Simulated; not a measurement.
# CH5AlF2Si: two geometries relaxed

Aim: relax the geometries before and after the rotation by 120° about the Al2–Si4 bond, and see whether they are two minima and how far apart in energy. SMILES of the start: [CH3][Al]([F])[SiH2]F.

Method: RHF/cc-pVDZ.

## 1. The system as given

Bond lengths: C1–Al2 1.980 Å, Al2–F3 1.770 Å, Al2–Si4 2.368 Å, Si4–F5 1.753 Å, C1–H6 1.051 Å, C1–H7 1.097 Å, C1–H8 1.155 Å, Si4–H9 1.514 Å, Si4–H10 1.396 Å. Angles (14 of 15 angles, heavy atoms first): C1–Al2–F3 118.1°, C1–Al2–Si4 123.2°, F3–Al2–Si4 118.6°, Al2–Si4–F5 106.7°, Al2–C1–H6 111.9°, Al2–C1–H7 109.0°, Al2–C1–H8 105.2°, Al2–Si4–H9 108.6°, Al2–Si4–H10 111.6°, F5–Si4–H9 107.4°, F5–Si4–H10 109.7°, H6–C1–H7 113.8°, H6–C1–H8 108.2°, H7–C1–H8 108.4°.

Structure file:

```xyz
10

C    -0.7614   -1.7543    0.0518
Al    0.5920   -0.3743    0.4824
F     1.9715   -0.8439    1.4862
Si    0.4848    1.8470   -0.3308
F    -0.9973    1.9728   -1.2583
H    -0.3534   -2.5394   -0.5151
H    -1.2440   -2.0828    0.9804
H    -1.5493   -1.2140   -0.5966
H     0.3628    2.7884    0.8486
H     1.5775    2.1494   -1.1457
```

## 2. Relaxing end A

Input file input.yaml:

```yaml
crystal:
  periodic: [false, false, false]
  atoms:
    - { symbol: C, position_ang: [-0.7614, -1.7543, 0.0518] }
    - { symbol: Al, position_ang: [0.592, -0.3743, 0.4824] }
    - { symbol: F, position_ang: [1.9715, -0.8439, 1.4862] }
    - { symbol: Si, position_ang: [0.4848, 1.847, -0.3308] }
    - { symbol: F, position_ang: [-0.9973, 1.9728, -1.2583] }
    - { symbol: H, position_ang: [-0.3534, -2.5394, -0.5151] }
    - { symbol: H, position_ang: [-1.244, -2.0828, 0.9804] }
    - { symbol: H, position_ang: [-1.5493, -1.214, -0.5966] }
    - { symbol: H, position_ang: [0.3628, 2.7884, 0.8486] }
    - { symbol: H, position_ang: [1.5775, 2.1494, -1.1457] }
basis:
  gaussian: { orbitals: cc-pVDZ }
hamiltonian:
  xc: hf
relax:
  f_tol: 0.015
  max_steps: 40
```

Command:

```
> dft run input.yaml --threads 1 --pin off --max-ram 2048MiB --backend cpu --events-out ev --progress --plain --runs-dir out
```

What it wrote:

```text
Warning: RAYON_NUM_THREADS=1 ignored (pool sized by the plan → 1); use --threads N
The last accepted step is kept in <dir> (removed where the run ends without a failure and the disk answers)
Engine: dft, x86_64-unknown-linux-gnu
Functional definition: HF
  exchange = exact_x
  correlation = 0
1094 factors; integrals over basis functions are off by at most 2.9e-4 eV
mean field evaluation 1: about -20965.1992 eV, gradient 4.4e1 eV
mean field evaluation 2: about -20965.2723 eV, gradient 4.4e1 eV
mean field evaluation 4: about -20969.6847 eV, gradient 3.1e0 eV
mean field evaluation 8: about -20969.7466 eV, gradient 7.6e-2 eV
mean field -20969.74660354 eV, -770.6239738755 hartree, gradient 7.2e-5 eV, S^2 0.000000; 0 other end points of the search recorded, 0 dependent functions left out
the calculation of the forces begins
reference -20969.74660354 eV, -770.6239738755 hartree; 28, 28 occupied and 75, 75 virtual orbitals, 1094 factors
relax step   1: F+E_penalty+E_count = -20969.74660354 eV  Δ(F+E_penalty+E_count) = +0.000e0 eV  max|allowed force component| = 3.448e0 eV/Å  Δτ_max = 0.0000 Å  (35 SCF iters, accepted)
these checks for a lower state are left out or cut short: starts, cluster_reference, orbital_swaps, neighbouring_geometries, increment
1094 factors; integrals over basis functions are off by at most 2.8e-4 eV
mean field evaluation 16: about -20970.2070 eV, gradient 1.0e-3 eV
mean field -20970.20699664 eV, -770.6408930097 hartree, gradient 4.1e-6 eV, S^2 0.000000; 0 other end points of the search recorded, 0 dependent functions left out
the calculation of the forces begins
reference -20970.20699664 eV, -770.6408930097 hartree; 28, 28 occupied and 75, 75 virtual orbitals, 1094 factors
relax step   2: F+E_penalty+E_count = -20970.20699664 eV  Δ(F+E_penalty+E_count) = -4.604e-1 eV  max|allowed force component| = 1.690e0 eV/Å  Δτ_max = 0.1949 Å  (36 SCF iters, accepted)
these checks for a lower state are left out or cut short: starts, cluster_reference, orbital_swaps, neighbouring_geometries, increment
1094 factors; integrals over basis functions are off by at most 2.6e-4 eV
mean field -20970.28787491 eV, -770.6438652311 hartree, gradient 3.9e-6 eV, S^2 0.000000; 0 other end points of the search recorded, 0 dependent functions left out
the calculation of the forces begins
reference -20970.28787491 eV, -770.6438652311 hartree; 28, 28 occupied and 75, 75 virtual orbitals, 1094 factors
relax step   3: F+E_penalty+E_count = -20970.28787491 eV  Δ(F+E_penalty+E_count) = -8.088e-2 eV  max|allowed force component| = 5.621e-1 eV/Å  Δτ_max = 0.1121 Å  (36 SCF iters, accepted)
these checks for a lower state are left out or cut short: starts, cluster_reference, orbital_swaps, neighbouring_geometries, increment
1094 factors; integrals over basis functions are off by at most 2.8e-4 eV
mean field evaluation 32: about -20970.1420 eV, gradient 1.3e-1 eV
mean field -20970.27715496 eV, -770.6434712803 hartree, gradient 3.5e-6 eV, S^2 0.000000; 0 other end points of the search recorded, 0 dependent functions left out
the calculation of the forces begins
reference -20970.27715496 eV, -770.6434712803 hartree; 28, 28 occupied and 75, 75 virtual orbitals, 1094 factors
relax step   4: F+E_penalty+E_count = -20970.27715496 eV  Δ(F+E_penalty+E_count) = +1.072e-2 eV  max|allowed force component| = 8.131e-1 eV/Å  Δτ_max = 0.1895 Å  (36 SCF iters, rejected (line search))
these checks for a lower state are left out or cut short: starts, cluster_reference, orbital_swaps, neighbouring_geometries, increment
1094 factors; integrals over basis functions are off by at most 2.6e-4 eV
mean field -20970.31867857 eV, -770.6449972450 hartree, gradient 3.7e-6 eV, S^2 0.000000; 0 other end points of the search recorded, 0 dependent functions left out
the calculation of the forces begins
reference -20970.31867857 eV, -770.6449972450 hartree; 28, 28 occupied and 75, 75 virtual orbitals, 1094 factors
relax step   5: F+E_penalty+E_count = -20970.31867857 eV  Δ(F+E_penalty+E_count) = -3.080e-2 eV  max|allowed force component| = 5.056e-2 eV/Å  Δτ_max = 0.0948 Å  (37 SCF iters, accepted)
these checks for a lower state are left out or cut short: starts, cluster_reference, orbital_swaps, neighbouring_geometries, increment
1094 factors; integrals over basis functions are off by at most 2.7e-4 eV
mean field -20970.32129138 eV, -770.6450932639 hartree, gradient 3.9e-6 eV, S^2 0.000000; 0 other end points of the search recorded, 0 dependent functions left out
the calculation of the forces begins
reference -20970.32129138 eV, -770.6450932639 hartree; 28, 28 occupied and 75, 75 virtual orbitals, 1094 factors
relax step   6: F+E_penalty+E_count = -20970.32129138 eV  Δ(F+E_penalty+E_count) = -2.613e-3 eV  max|allowed force component| = 3.455e-2 eV/Å  Δτ_max = 0.0475 Å  (36 SCF iters, accepted)
these checks for a lower state are left out or cut short: starts, cluster_reference, orbital_swaps, neighbouring_geometries, increment
1094 factors; integrals over basis functions are off by at most 2.7e-4 eV
mean field evaluation 64: about -20970.3217 eV, gradient 1.4e-4 eV
mean field -20970.32167584 eV, -770.6451073925 hartree, gradient 4.0e-6 eV, S^2 0.000000; 0 other end points of the search recorded, 0 dependent functions left out
the calculation of the forces begins
reference -20970.32167584 eV, -770.6451073925 hartree; 28, 28 occupied and 75, 75 virtual orbitals, 1094 factors
relax step   7: F+E_penalty+E_count = -20970.32167584 eV  Δ(F+E_penalty+E_count) = -3.845e-4 eV  max|allowed force component| = 1.920e-2 eV/Å  Δτ_max = 0.0198 Å  (37 SCF iters, accepted)
these checks for a lower state are left out or cut short: starts, cluster_reference, orbital_swaps, neighbouring_geometries, increment
1094 factors; integrals over basis functions are off by at most 2.7e-4 eV
mean field -20970.32167279 eV, -770.6451072803 hartree, gradient 4.0e-6 eV, S^2 0.000000; 0 other end points of the search recorded, 0 dependent functions left out
the calculation of the forces begins
reference -20970.32167279 eV, -770.6451072803 hartree; 28, 28 occupied and 75, 75 virtual orbitals, 1094 factors
relax step   8: F+E_penalty+E_count = -20970.32167279 eV  Δ(F+E_penalty+E_count) = +3.051e-6 eV  max|allowed force component| = 2.950e-2 eV/Å  Δτ_max = 0.0086 Å  (38 SCF iters, rejected (line search))
these checks for a lower state are left out or cut short: starts, cluster_reference, orbital_swaps, neighbouring_geometries, increment
1094 factors; integrals over basis functions are off by at most 2.7e-4 eV
mean field -20970.32172480 eV, -770.6451091917 hartree, gradient 4.0e-6 eV, S^2 0.000000; 0 other end points of the search recorded, 0 dependent functions left out
the calculation of the forces begins
reference -20970.32172480 eV, -770.6451091917 hartree; 28, 28 occupied and 75, 75 virtual orbitals, 1094 factors
relax step   9: F+E_penalty+E_count = -20970.32172480 eV  Δ(F+E_penalty+E_count) = -4.896e-5 eV  max|allowed force component| = 4.102e-3 eV/Å  Δτ_max = 0.0043 Å  (38 SCF iters, accepted)
1094 factors; integrals over basis functions are off by at most 2.7e-4 eV
mean field evaluation 96: about -20969.1330 eV, gradient 2.7e1 eV
mean field -20970.32172480 eV, -770.6451091917 hartree, gradient 4.0e-6 eV, S^2 0.000000; 1 other end points of the search recorded, 0 dependent functions left out
the calculation of the forces begins
reference -20970.32172480 eV, -770.6451091917 hartree; 28, 28 occupied and 75, 75 virtual orbitals, 1094 factors
Total energy: -20970.32172480 eV, -770.6451091917 hartree
Atom 0 at    -0.804861    -1.827283     0.068229 Å, force     0.003283     0.000824     0.001094 eV/Å
Atom 1 at     0.505330    -0.417023     0.431143 Å, force    -0.004102    -0.004038    -0.000647 eV/Å
Atom 2 at     1.846532    -0.813445     1.376248 Å, force    -0.001700     0.000718    -0.001149 eV/Å
Atom 3 at     0.495177     1.948587    -0.308052 Å, force     0.001439     0.001957     0.000411 eV/Å
Atom 4 at    -0.852707     2.184275    -1.231738 Å, force     0.000544     0.000555     0.000333 eV/Å
Atom 5 at    -0.327990    -2.676590    -0.433344 Å, force     0.000668     0.000029     0.000202 eV/Å
Atom 6 at    -1.229075    -2.207605     1.004155 Å, force     0.000546     0.000165     0.000344 eV/Å
Atom 7 at    -1.628074    -1.478161    -0.561044 Å, force    -0.000202     0.000463    -0.000109 eV/Å
Atom 8 at     0.418511     2.922143     0.812097 Å, force     0.000142    -0.000278    -0.000578 eV/Å
Atom 9 at     1.660356     2.314002    -1.154794 Å, force    -0.000618    -0.000395     0.000100 eV/Å
Dipole moment:    -0.098143    -0.174076    -0.001373 e Å
```

Run time: 11 s. Hardware: 1 thread of AMD EPYC 9R45 (Zen 5), shared host; peak memory 0.23 GiB.

The steps of the relaxation:

```csv
step,energy from step 1 (eV),largest force component (eV/Å)
1,0.0000,3.4484
2,-0.4604,1.6900
3,-0.5413,0.5621
4x,-0.5306,0.8131
5,-0.5721,0.0506
6,-0.5747,0.0345
7,-0.5751,0.0192
8x,-0.5751,0.0295
9,-0.5751,0.0041
```

Step 1 is the start. 2 steps were tried and not accepted (marked x).

After: Bond lengths: C1–Al2 1.959 Å, Al2–F3 1.688 Å, Al2–Si4 2.478 Å, Si4–F5 1.651 Å, C1–H6 1.096 Å, C1–H7 1.096 Å, C1–H8 1.093 Å, Si4–H9 1.486 Å, Si4–H10 1.486 Å. Angles (14 of 15 angles, heavy atoms first): C1–Al2–F3 117.8°, C1–Al2–Si4 129.0°, F3–Al2–Si4 113.2°, Al2–Si4–F5 107.8°, Al2–C1–H6 110.6°, Al2–C1–H7 110.5°, Al2–C1–H8 112.4°, Al2–Si4–H9 113.6°, Al2–Si4–H10 113.7°, F5–Si4–H9 106.6°, F5–Si4–H10 106.6°, H6–C1–H7 106.9°, H6–C1–H8 108.2°, H7–C1–H8 108.1°.

## 3. Relaxing end B

The second end starts from a geometry with the move made by hand.

Input file input.yaml:

```yaml
crystal:
  periodic: [false, false, false]
  atoms:
    - { symbol: C, position_ang: [-0.7614, -1.7543, 0.0518] }
    - { symbol: Al, position_ang: [0.592, -0.3743, 0.4824] }
    - { symbol: F, position_ang: [1.9715, -0.8439, 1.4862] }
    - { symbol: Si, position_ang: [0.4848, 1.847, -0.3308] }
    - { symbol: F, position_ang: [0.47556, 2.89722, 1.07264] }
    - { symbol: H, position_ang: [-0.3534, -2.5394, -0.5151] }
    - { symbol: H, position_ang: [-1.244, -2.0828, 0.9804] }
    - { symbol: H, position_ang: [-1.5493, -1.214, -0.5966] }
    - { symbol: H, position_ang: [1.7511, 2.13932, -1.10742] }
    - { symbol: H, position_ang: [-0.66855, 2.06222, -1.08774] }
basis:
  gaussian: { orbitals: cc-pVDZ }
hamiltonian:
  xc: hf
relax:
  f_tol: 0.015
  max_steps: 40
output:
  orbitals: {}
```

Command:

```
> dft run input.yaml --threads 1 --pin off --max-ram 2048MiB --backend cpu --events-out ev --progress --plain --runs-dir out
```

What it wrote:

```text
Warning: RAYON_NUM_THREADS=1 ignored (pool sized by the plan → 1); use --threads N
[... 5 set-up lines as earlier in the session ...]
1095 factors; integrals over basis functions are off by at most 3.4e-4 eV
mean field evaluation 1: about -20965.0447 eV, gradient 4.4e1 eV
mean field evaluation 2: about -20965.1179 eV, gradient 4.5e1 eV
mean field evaluation 4: about -20969.6286 eV, gradient 3.2e0 eV
mean field evaluation 8: about -20969.6924 eV, gradient 7.6e-2 eV
mean field -20969.69237972 eV, -770.6219811867 hartree, gradient 7.2e-5 eV, S^2 0.000000; 0 other end points of the search recorded, 0 dependent functions left out
the calculation of the forces begins
reference -20969.69237972 eV, -770.6219811867 hartree; 28, 28 occupied and 75, 75 virtual orbitals, 1095 factors
relax step   1: F+E_penalty+E_count = -20969.69237972 eV  Δ(F+E_penalty+E_count) = +0.000e0 eV  max|allowed force component| = 2.865e0 eV/Å  Δτ_max = 0.0000 Å  (36 SCF iters, accepted)
these checks for a lower state are left out or cut short: starts, cluster_reference, orbital_swaps, neighbouring_geometries, increment
1095 factors; integrals over basis functions are off by at most 3.4e-4 eV
mean field evaluation 16: about -20970.1357 eV, gradient 1.1e-3 eV
mean field -20970.13570499 eV, -770.6382730900 hartree, gradient 3.9e-6 eV, S^2 0.000000; 0 other end points of the search recorded, 0 dependent functions left out
the calculation of the forces begins
reference -20970.13570499 eV, -770.6382730900 hartree; 28, 28 occupied and 75, 75 virtual orbitals, 1095 factors
relax step   2: F+E_penalty+E_count = -20970.13570499 eV  Δ(F+E_penalty+E_count) = -4.433e-1 eV  max|allowed force component| = 1.605e0 eV/Å  Δτ_max = 0.1948 Å  (36 SCF iters, accepted)
these checks for a lower state are left out or cut short: starts, cluster_reference, orbital_swaps, neighbouring_geometries, increment
1095 factors; integrals over basis functions are off by at most 3.3e-4 eV
mean field -20970.23272475 eV, -770.6418385004 hartree, gradient 3.5e-6 eV, S^2 0.000000; 0 other end points of the search recorded, 0 dependent functions left out
the calculation of the forces begins
reference -20970.23272475 eV, -770.6418385004 hartree; 28, 28 occupied and 75, 75 virtual orbitals, 1095 factors
relax step   3: F+E_penalty+E_count = -20970.23272475 eV  Δ(F+E_penalty+E_count) = -9.702e-2 eV  max|allowed force component| = 8.940e-1 eV/Å  Δτ_max = 0.1427 Å  (36 SCF iters, accepted)
these checks for a lower state are left out or cut short: starts, cluster_reference, orbital_swaps, neighbouring_geometries, increment
1095 factors; integrals over basis functions are off by at most 2.9e-4 eV
mean field evaluation 32: about -20970.1426 eV, gradient 4.9e-2 eV
mean field -20970.27678252 eV, -770.6434575933 hartree, gradient 3.5e-6 eV, S^2 0.000000; 0 other end points of the search recorded, 0 dependent functions left out
the calculation of the forces begins
reference -20970.27678252 eV, -770.6434575933 hartree; 28, 28 occupied and 75, 75 virtual orbitals, 1095 factors
relax step   4: F+E_penalty+E_count = -20970.27678252 eV  Δ(F+E_penalty+E_count) = -4.406e-2 eV  max|allowed force component| = 1.624e-1 eV/Å  Δτ_max = 0.0911 Å  (36 SCF iters, accepted)
these checks for a lower state are left out or cut short: starts, cluster_reference, orbital_swaps, neighbouring_geometries, increment
1095 factors; integrals over basis functions are off by at most 2.9e-4 eV
mean field -20970.27879156 eV, -770.6435314242 hartree, gradient 5.0e-6 eV, S^2 0.000000; 0 other end points of the search recorded, 0 dependent functions left out
the calculation of the forces begins
reference -20970.27879156 eV, -770.6435314242 hartree; 28, 28 occupied and 75, 75 virtual orbitals, 1095 factors
relax step   5: F+E_penalty+E_count = -20970.27879156 eV  Δ(F+E_penalty+E_count) = -2.009e-3 eV  max|allowed force component| = 6.179e-2 eV/Å  Δτ_max = 0.0192 Å  (37 SCF iters, accepted)
these checks for a lower state are left out or cut short: starts, cluster_reference, orbital_swaps, neighbouring_geometries, increment
1095 factors; integrals over basis functions are off by at most 2.9e-4 eV
mean field -20970.27965062 eV, -770.6435629942 hartree, gradient 5.0e-6 eV, S^2 0.000000; 0 other end points of the search recorded, 0 dependent functions left out
the calculation of the forces begins
reference -20970.27965062 eV, -770.6435629942 hartree; 28, 28 occupied and 75, 75 virtual orbitals, 1095 factors
relax step   6: F+E_penalty+E_count = -20970.27965062 eV  Δ(F+E_penalty+E_count) = -8.591e-4 eV  max|allowed force component| = 3.892e-2 eV/Å  Δτ_max = 0.0494 Å  (36 SCF iters, accepted)
these checks for a lower state are left out or cut short: starts, cluster_reference, orbital_swaps, neighbouring_geometries, increment
1095 factors; integrals over basis functions are off by at most 2.9e-4 eV
mean field evaluation 64: about -20970.2802 eV, gradient 1.4e-4 eV
mean field -20970.28024044 eV, -770.6435846698 hartree, gradient 5.0e-6 eV, S^2 0.000000; 0 other end points of the search recorded, 0 dependent functions left out
the calculation of the forces begins
reference -20970.28024044 eV, -770.6435846698 hartree; 28, 28 occupied and 75, 75 virtual orbitals, 1095 factors
relax step   7: F+E_penalty+E_count = -20970.28024044 eV  Δ(F+E_penalty+E_count) = -5.898e-4 eV  max|allowed force component| = 1.525e-2 eV/Å  Δτ_max = 0.0315 Å  (36 SCF iters, accepted)
these checks for a lower state are left out or cut short: starts, cluster_reference, orbital_swaps, neighbouring_geometries, increment
1095 factors; integrals over basis functions are off by at most 2.9e-4 eV
mean field -20970.28049815 eV, -770.6435941405 hartree, gradient 4.8e-6 eV, S^2 0.000000; 0 other end points of the search recorded, 0 dependent functions left out
the calculation of the forces begins
reference -20970.28049815 eV, -770.6435941405 hartree; 28, 28 occupied and 75, 75 virtual orbitals, 1095 factors
relax step   8: F+E_penalty+E_count = -20970.28049815 eV  Δ(F+E_penalty+E_count) = -2.577e-4 eV  max|allowed force component| = 1.070e-1 eV/Å  Δτ_max = 0.0979 Å  (35 SCF iters, accepted)
[...]
relax step   9: F+E_penalty+E_count = -20970.28126965 eV  Δ(F+E_penalty+E_count) = -7.715e-4 eV  max|allowed force component| = 5.303e-2 eV/Å  Δτ_max = 0.0099 Å  (37 SCF iters, accepted)
relax step  10: F+E_penalty+E_count = -20970.28192313 eV  Δ(F+E_penalty+E_count) = -6.535e-4 eV  max|allowed force component| = 8.294e-3 eV/Å  Δτ_max = 0.0330 Å  (36 SCF iters, accepted)
relax step  11: F+E_penalty+E_count = -20970.28276395 eV  Δ(F+E_penalty+E_count) = -8.408e-4 eV  max|allowed force component| = 1.891e-1 eV/Å  Δτ_max = 0.1515 Å  (36 SCF iters, accepted)
relax step  12: F+E_penalty+E_count = -20970.28373234 eV  Δ(F+E_penalty+E_count) = -9.684e-4 eV  max|allowed force component| = 9.677e-2 eV/Å  Δτ_max = 0.0264 Å  (37 SCF iters, accepted)
relax step  13: F+E_penalty+E_count = -20970.28462798 eV  Δ(F+E_penalty+E_count) = -8.956e-4 eV  max|allowed force component| = 6.061e-2 eV/Å  Δτ_max = 0.0314 Å  (36 SCF iters, accepted)
relax step  14: F+E_penalty+E_count = -20970.28584273 eV  Δ(F+E_penalty+E_count) = -1.215e-3 eV  max|allowed force component| = 1.089e-1 eV/Å  Δτ_max = 0.1076 Å  (35 SCF iters, accepted)
relax step  15: F+E_penalty+E_count = -20970.28674532 eV  Δ(F+E_penalty+E_count) = -9.026e-4 eV  max|allowed force component| = 1.043e-1 eV/Å  Δτ_max = 0.0614 Å  (36 SCF iters, accepted)
relax step  16: F+E_penalty+E_count = -20970.28808364 eV  Δ(F+E_penalty+E_count) = -1.338e-3 eV  max|allowed force component| = 1.362e-1 eV/Å  Δτ_max = 0.0791 Å  (34 SCF iters, accepted)
relax step  17: F+E_penalty+E_count = -20970.28943095 eV  Δ(F+E_penalty+E_count) = -1.347e-3 eV  max|allowed force component| = 1.425e-1 eV/Å  Δτ_max = 0.0528 Å  (36 SCF iters, accepted)
relax step  18: F+E_penalty+E_count = -20970.29157011 eV  Δ(F+E_penalty+E_count) = -2.139e-3 eV  max|allowed force component| = 1.193e-1 eV/Å  Δτ_max = 0.1127 Å  (36 SCF iters, accepted)
relax step  19: F+E_penalty+E_count = -20970.29038853 eV  Δ(F+E_penalty+E_count) = +1.182e-3 eV  max|allowed force component| = 2.537e-1 eV/Å  Δτ_max = 0.1292 Å  (35 SCF iters, rejected (line search))
relax step  20: F+E_penalty+E_count = -20970.29407600 eV  Δ(F+E_penalty+E_count) = -2.506e-3 eV  max|allowed force component| = 1.296e-1 eV/Å  Δτ_max = 0.0644 Å  (36 SCF iters, accepted)
relax step  21: F+E_penalty+E_count = -20970.29564003 eV  Δ(F+E_penalty+E_count) = -1.564e-3 eV  max|allowed force component| = 1.758e-1 eV/Å  Δτ_max = 0.0908 Å  (36 SCF iters, accepted)
relax step  22: F+E_penalty+E_count = -20970.29748951 eV  Δ(F+E_penalty+E_count) = -1.849e-3 eV  max|allowed force component| = 1.511e-1 eV/Å  Δτ_max = 0.0486 Å  (37 SCF iters, accepted)
relax step  23: F+E_penalty+E_count = -20970.30078431 eV  Δ(F+E_penalty+E_count) = -3.295e-3 eV  max|allowed force component| = 1.531e-1 eV/Å  Δτ_max = 0.0926 Å  (36 SCF iters, accepted)
relax step  24: F+E_penalty+E_count = -20970.30217083 eV  Δ(F+E_penalty+E_count) = -1.387e-3 eV  max|allowed force component| = 2.361e-1 eV/Å  Δτ_max = 0.1226 Å  (36 SCF iters, accepted)
relax step  25: F+E_penalty+E_count = -20970.30480658 eV  Δ(F+E_penalty+E_count) = -2.636e-3 eV  max|allowed force component| = 2.500e-1 eV/Å  Δτ_max = 0.0433 Å  (35 SCF iters, accepted)
relax step  26: F+E_penalty+E_count = -20970.30924936 eV  Δ(F+E_penalty+E_count) = -4.443e-3 eV  max|allowed force component| = 5.547e-2 eV/Å  Δτ_max = 0.0740 Å  (36 SCF iters, accepted)
relax step  27: F+E_penalty+E_count = -20970.31222671 eV  Δ(F+E_penalty+E_count) = -2.977e-3 eV  max|allowed force component| = 1.101e-1 eV/Å  Δτ_max = 0.1304 Å  (35 SCF iters, accepted)
relax step  28: F+E_penalty+E_count = -20970.31356989 eV  Δ(F+E_penalty+E_count) = -1.343e-3 eV  max|allowed force component| = 1.613e-1 eV/Å  Δτ_max = 0.0892 Å  (35 SCF iters, accepted)
```

(Continued in part 2 of 2.)
